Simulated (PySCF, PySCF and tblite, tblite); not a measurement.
# C₅H₆ClNO: a path driven as rotation about a bond, and NMR exchange, part 2 of 2

PySCF and tblite. Atoms count from 0. Earlier steps stand in the parts before.

## 8. Shieldings, saddle of leg 1: B3LYP/pcSseg-1

What the job is given:

```
{"job": {"kind": "nmr", "xc": "B3LYP", "basis": "pcSseg-1", "pop": false}, "charge": 0, "multiplicity": 1}
C     -2.953892     0.177954    -0.287247
C     -1.710542    -0.162618     0.016095
N     -0.581543     0.596511    -0.289838
C      0.646767    -0.106426    -0.505067
O      0.820470    -0.858935    -1.428914
C      1.645698     0.192161     0.531808
C      2.840864    -0.398468     0.504109
Cl     4.056273    -0.126382     1.656427
H     -3.786794    -0.406741     0.053598
H     -3.177424     1.056504    -0.868139
H     -1.488706    -1.045375     0.599604
H     -0.770009     1.290228    -1.005436
H      1.358425     0.892202     1.300180
H      3.100414    -1.100615    -0.277183
```

The log of the run:

```text
coarse grid: 12928 points
cycle   1  E = -783.9880995213  dE =  1.333e+00  |g| = 9.316e-01  |ddm| = 3.547e+00
cycle   2  E = -783.3337400980  dE =  6.544e-01  |g| = 1.995e+00  |ddm| = 2.871e+00
cycle   3  E = -784.1526009132  dE = -8.189e-01  |g| = 2.486e-01  |ddm| = 2.314e+00
cycle   4  E = -784.1650149353  dE = -1.241e-02  |g| = 9.205e-02  |ddm| = 2.750e-01
cycle   5  E = -784.1665702158  dE = -1.555e-03  |g| = 3.365e-02  |ddm| = 8.698e-02
cycle   6  E = -784.1668334873  dE = -2.633e-04  |g| = 1.111e-02  |ddm| = 3.364e-02
cycle   7  E = -784.1668608206  dE = -2.733e-05  |g| = 3.289e-03  |ddm| = 1.093e-02
cycle   8  E = -784.1668630130  dE = -2.192e-06  |g| = 1.144e-03  |ddm| = 3.452e-03
final grid: 122224 points
cycle   9  E = -784.2333495124  dE = -2.837e-05  |g| = 7.454e-03  |ddm| = 2.548e-02
cycle  10  E = -784.2333207847  dE =  2.873e-05  |g| = 1.403e-02  |ddm| = 1.624e-02
cycle  11  E = -784.2333609403  dE = -4.016e-05  |g| = 2.430e-03  |ddm| = 1.222e-02
cycle  12  E = -784.2333621240  dE = -1.184e-06  |g| = 2.565e-04  |ddm| = 2.070e-03
cycle  13  E = -784.2333621358  dE = -1.184e-08  |g| = 1.279e-04  |ddm| = 4.013e-04
cycle  14  E = -784.2333621393  dE = -3.488e-09  |g| = 4.234e-05  |ddm| = 1.356e-04
cycle  15  E = -784.2333621398  dE = -4.352e-10  |g| = 1.350e-05  |ddm| = 4.596e-05
converged SCF energy = -784.2333621398

GIAO shielding tensors (ppm)
atom      isotropic    diamagn.    paramagn.     s11        s22        s33       span
  0 C       90.992     252.979    -161.987     -4.910    118.667    159.220    164.130
  1 C       38.133     252.822    -214.690    -76.996     55.323    136.071    213.067
  2 N      125.476     327.323    -201.847     90.426    121.544    164.458     74.031
  3 C       -2.950     246.383    -249.333   -107.862     21.928     77.083    184.945
  4 O     -262.822     402.486    -665.308   -698.628   -414.261    324.423   1023.050
  5 C       43.021     254.630    -211.609    -61.574     75.292    115.344    176.918
  6 C       20.304     250.118    -229.814    -90.355     23.613    127.654    218.009
  7 Cl     679.008    1144.043    -465.036    430.484    755.794    850.745    420.261
  8 H       27.720      28.988      -1.268     25.301     26.399     31.460      6.159
  9 H       27.620      31.254      -3.635     25.051     26.249     31.558      6.506
 10 H       25.915      31.825      -5.910     23.784     24.681     29.281      5.498
 11 H       27.828      34.706      -6.878     23.988     27.904     31.593      7.604
 12 H       25.162      31.844      -6.682     21.095     23.154     31.238     10.143
 13 H       24.029      29.439      -5.409     20.692     23.337     28.059      7.367
```

Run time: 33 s. Hardware: 1 thread of Arm Neoverse N1, shared host; peak memory 0.8 GiB.

Key values: HOMO -6.15 eV, LUMO -2.56 eV; dipole 1.42 D.

## 9. Shieldings, end: B3LYP/pcSseg-1

What the job is given:

```
{"job": {"kind": "nmr", "xc": "B3LYP", "basis": "pcSseg-1", "pop": false}, "charge": 0, "multiplicity": 1}
C     -2.849894     0.264264    -0.201573
C     -1.552633     0.099271     0.020713
N     -0.600838     0.204436    -0.974893
C      0.759553     0.071886    -0.946758
O      1.387355     0.140064    -1.987528
C      1.407792    -0.136843     0.364411
C      2.712404    -0.392066     0.401312
Cl     3.583446    -0.633811     1.843190
H     -3.565243     0.172112     0.593208
H     -3.234764     0.495006    -1.180160
H     -1.183859    -0.137651     1.005775
H     -0.964650     0.379135    -1.905987
H      0.828428    -0.061122     1.268902
H      3.296610    -0.461226    -0.505462
```

The log of the run:

```text
coarse grid: 12928 points
cycle   1  E = -784.0165837921  dE =  1.374e+00  |g| = 9.409e-01  |ddm| = 3.554e+00
cycle   2  E = -783.2287510551  dE =  7.878e-01  |g| = 2.133e+00  |ddm| = 3.338e+00
cycle   3  E = -784.1768257243  dE = -9.481e-01  |g| = 2.737e-01  |ddm| = 2.751e+00
cycle   4  E = -784.1912321365  dE = -1.441e-02  |g| = 1.220e-01  |ddm| = 3.045e-01
cycle   5  E = -784.1943238317  dE = -3.092e-03  |g| = 3.797e-02  |ddm| = 1.097e-01
cycle   6  E = -784.1946612324  dE = -3.374e-04  |g| = 1.180e-02  |ddm| = 3.751e-02
cycle   7  E = -784.1946905910  dE = -2.936e-05  |g| = 4.129e-03  |ddm| = 1.158e-02
cycle   8  E = -784.1946942569  dE = -3.666e-06  |g| = 1.250e-03  |ddm| = 4.296e-03
final grid: 122224 points
cycle   9  E = -784.2603434871  dE = -2.794e-05  |g| = 8.197e-03  |ddm| = 2.745e-02
cycle  10  E = -784.2603054843  dE =  3.800e-05  |g| = 1.575e-02  |ddm| = 1.875e-02
cycle  11  E = -784.2603576799  dE = -5.220e-05  |g| = 2.662e-03  |ddm| = 1.406e-02
cycle  12  E = -784.2603590904  dE = -1.410e-06  |g| = 2.724e-04  |ddm| = 2.412e-03
cycle  13  E = -784.2603591052  dE = -1.477e-08  |g| = 1.151e-04  |ddm| = 4.326e-04
cycle  14  E = -784.2603591080  dE = -2.876e-09  |g| = 4.180e-05  |ddm| = 1.277e-04
cycle  15  E = -784.2603591085  dE = -4.281e-10  |g| = 1.204e-05  |ddm| = 4.207e-05
converged SCF energy = -784.2603591085

GIAO shielding tensors (ppm)
atom      isotropic    diamagn.    paramagn.     s11        s22        s33       span
  0 C       86.525     252.419    -165.894     -5.809    105.981    159.402    165.211
  1 C       45.461     253.741    -208.281    -66.021     63.401    139.002    205.023
  2 N       92.523     328.970    -236.446     26.373    111.968    139.229    112.856
  3 C       18.283     243.073    -224.790    -72.532     38.236     89.145    161.678
  4 O      -80.087     399.574    -479.661   -366.604   -188.514    314.858    681.463
  5 C       55.945     258.000    -202.056    -55.198     82.852    140.180    195.378
  6 C       25.482     248.304    -222.822    -82.443     33.172    125.718    208.161
  7 Cl     701.901    1144.934    -443.034    455.492    754.153    896.058    440.566
  8 H       27.550      29.184      -1.634     25.712     25.846     31.091      5.379
  9 H       27.319      30.475      -3.155     25.182     25.578     31.198      6.017
 10 H       25.185      33.180      -7.995     22.312     23.285     29.959      7.647
 11 H       25.520      34.040      -8.519     21.186     26.214     29.162      7.976
 12 H       25.497      33.592      -8.095     21.742     22.788     31.962     10.220
 13 H       24.152      29.259      -5.106     20.112     23.729     28.616      8.504
```

Run time: 33 s. Hardware: 1 thread of Arm Neoverse N1, shared host; peak memory 0.88 GiB.

In short: HOMO -6.66 eV, LUMO -1.84 eV; dipole 2.59 D.

## 10. Single-point energy: B3LYP/pcSseg-1

What the job is given:

```
{"job": {"kind": "sp", "xc": "B3LYP", "basis": "pcSseg-1", "pop": false}, "charge": 0, "multiplicity": 1}
C     -1.422224     2.831778     0.210924
C     -0.585461     2.010972    -0.408536
N     -0.552087     0.635900    -0.231780
C      0.671051    -0.064002    -0.453145
O      0.826179    -0.768238    -1.413420
C      1.702697     0.163813     0.581456
C      2.882433    -0.450237     0.498278
Cl     4.133714    -0.256656     1.630312
H     -1.450625     3.877357    -0.028208
H     -2.122142     2.478799     0.949040
H      0.109086     2.364515    -1.157725
H     -1.090052     0.307073     0.560155
H      1.463429     0.842460     1.386647
H      3.104109    -1.123485    -0.319003
```

The log of the run:

```text
coarse grid: 12928 points
cycle   1  E = -783.9828536101  dE =  1.347e+00  |g| = 9.381e-01  |ddm| = 3.546e+00
cycle   2  E = -783.3195991970  dE =  6.633e-01  |g| = 2.012e+00  |ddm| = 2.915e+00
cycle   3  E = -784.1516072209  dE = -8.320e-01  |g| = 2.402e-01  |ddm| = 2.331e+00
cycle   4  E = -784.1630700598  dE = -1.146e-02  |g| = 9.252e-02  |ddm| = 2.659e-01
cycle   5  E = -784.1646741115  dE = -1.604e-03  |g| = 3.348e-02  |ddm| = 9.037e-02
cycle   6  E = -784.1649401376  dE = -2.660e-04  |g| = 1.060e-02  |ddm| = 3.364e-02
cycle   7  E = -784.1649646711  dE = -2.453e-05  |g| = 3.238e-03  |ddm| = 9.766e-03
cycle   8  E = -784.1649667301  dE = -2.059e-06  |g| = 1.113e-03  |ddm| = 3.546e-03
final grid: 122224 points
cycle   9  E = -784.2313431413  dE = -2.829e-05  |g| = 7.342e-03  |ddm| = 2.183e-02
cycle  10  E = -784.2313174894  dE =  2.565e-05  |g| = 1.330e-02  |ddm| = 1.577e-02
cycle  11  E = -784.2313543679  dE = -3.688e-05  |g| = 2.547e-03  |ddm| = 1.162e-02
cycle  12  E = -784.2313556483  dE = -1.280e-06  |g| = 2.715e-04  |ddm| = 2.108e-03
cycle  13  E = -784.2313556617  dE = -1.340e-08  |g| = 1.307e-04  |ddm| = 3.979e-04
cycle  14  E = -784.2313556653  dE = -3.591e-09  |g| = 4.392e-05  |ddm| = 1.347e-04
cycle  15  E = -784.2313556658  dE = -4.823e-10  |g| = 1.142e-05  |ddm| = 4.709e-05
converged SCF energy = -784.2313556658
```

Wall time 17 s (1 thread of Arm Neoverse N1, shared host); peak memory 0.62 GiB.

This run: HOMO -6.17 eV, LUMO -2.52 eV; dipole 2.29 D.

## 11. Barriers, rates and exchange

What the job is given:

```
{"job": {"smiles": "C=CNC(=O)/C=C/Cl", "charge": 0, "mult": 1, "motion": "rotation", "what": "amide", "atoms": [3, 2], "drives": [{"terms": [["t", [4, 3, 2, 1], 0.25], ["t", [4, 3, 2, 11], 0.25], ["t", [5, 3, 2, 1], 0.25], ["t", [5, 3, 2, 11], 0.25]], "by": 180, "n": 12}], "flip": [3, 2], "study": "path", "level": {"kind": "nmr", "xc": "B3LYP", "basis": "pcSseg-1"}, "fields": [100, 300, 400], "first": 1, "seed": 142, "kind": "path"}, "charge": 0, "multiplicity": 1}
C     -2.983940     0.344777    -0.547191
C     -1.836814    -0.315501    -0.584494
N     -0.625921     0.223311    -0.182526
C      0.554247    -0.467116    -0.225906
O      0.634153    -1.611209    -0.622297
C      1.713729     0.318473     0.255261
C      2.922547    -0.234091     0.265033
Cl     4.326307     0.571451     0.793591
H     -3.898465    -0.114604    -0.869627
H     -3.046675     1.361069    -0.195224
H     -1.749396    -1.334020    -0.932657
H     -0.635297     1.175106     0.155937
H      1.550076     1.331615     0.590201
H      3.074771    -1.249732    -0.072237
```

The log of the run:

```text
stationary points (kcal/mol above the start)
  n  kind          group   xTB      DFT    lowest mode
  0  minimum      Cs       0.00     0.00      58.1
  1  saddle       C1      17.00    19.96    -245.5
  2  saddle       C1      18.29    20.96    -249.0
  3  minimum      C1       1.08     2.81      36.3

GFN2-xTB energies: T/K, barrier G, reaction G (kcal/mol), k forward, k back (1/s)
 150.00    16.34     0.97   9.94e-12    1.3e-10
 200.00    16.39     0.92   1.07e-05    5.5e-05
 250.00    16.47     0.88     0.0465      0.138
 298.15    16.55     0.85       10.6       22.4
 350.00    16.66     0.82        706   1.15e+03
 400.00    16.77     0.79   1.46e+04   1.98e+04
 500.00    17.02     0.75   1.03e+06    1.1e+06

B3LYP/pcSseg-1 + D3(BJ) energies: T/K, barrier G, reaction G (kcal/mol), k forward, k back (1/s)
 150.00    19.30     2.70   5.04e-16   2.14e-12
 200.00    19.35     2.65   6.66e-09   2.62e-06
 250.00    19.42     2.61    0.00013     0.0124
 298.15    19.51     2.58     0.0783       3.03
 350.00    19.61     2.55       10.9        213
 400.00    19.73     2.52        385   4.58e+03
 500.00    19.98     2.48   5.73e+04   3.47e+05
```

Barriers by level (kcal/mol; entropies in cal/(mol K)). Zero-point and thermal terms come from xTB in every row. ΔG‡ leaves symmetry out; the rate counts equivalent paths (a factor of 2) and all 2 saddles; effective ΔG‡, where given, is the barrier that would give that rate by Eyring's equation alone:

| level | ΔE‡ | with zero-point | ΔH‡ | ΔS‡ | ΔG‡ (298 K) | ΔE of reaction | k at 298 K (1/s) | effective ΔG‡ |
| --- | --- | --- | --- | --- | --- | --- | --- | --- |
| GFN2-xTB | 17.00 | 16.31 | 16.00 | -1.9 | 16.55 | 1.08 | 11 | 16.05 |
| B3LYP/pcSseg-1 + D3(BJ) | 19.96 | 19.27 | 18.96 | -1.9 | 19.51 | 2.81 | 0.078 | 18.96 |

Sites that the driver pairs across this motion, and where their lines would merge (no couplings; faster rotations or exchange between molecules can average them sooner):

| nucleus | sites: shielding (ppm) | proton frequency (MHz) | spread (Hz) | coalescence (K) | lines at 298 K |
| --- | --- | --- | --- | --- | --- |
| ¹⁷O | O4: -52.5; O4 (end): -80.1 | 400 | 1494 | not given | – |
| ¹³C | C5: 49.5; C5 (end): 55.9 | 400 | 646 | not given | – |
| ¹H | H10: 24.45; H10 (end): 25.18 | 400 | 296 | not given | – |
| ¹H | H12: 26.08; H12 (end): 25.50 | 400 | 234 | not given | – |
| ¹³C | C6: 27.8; C6 (end): 25.5 | 400 | 232 | not given | – |
| ¹³C | C3: 19.8; C3 (end): 18.3 | 400 | 150 | not given | – |
| ¹³C | C0: 85.5; C0 (end): 86.5 | 400 | 101 | not given | – |
| ¹H | H8: 27.30; H8 (end): 27.55 | 400 | 99 | not given | – |

A dash: the driver gave no coalescence for this row (it judged the minor form too scarce).

Rows that set an atom against itself at the end compare its shielding in the two forms.

Lines of quadrupolar nuclei are broad, so their coalescence could hardly be seen.

## 12. Summary of results

This closing draws on all 2 parts.

```
                         quantity                               value
barrier (B3LYP/pcSseg-1 + D3(BJ))  ΔE‡ 20.0, ΔG‡(298 K) 19.5 kcal/mol
               barrier (GFN2-xTB)                   ΔE‡ 17.0 kcal/mol
                    rate at 298 K                           0.078 s⁻¹
                  end of the path         2.8 kcal/mol from the start
```

What this shows: DFT puts the top 20.0 kcal/mol above the start (xTB: 17.0); the rate from the DFT barrier is 0.078 s⁻¹ at 298 K. An error of 1.4 kcal/mol changes that rate tenfold.
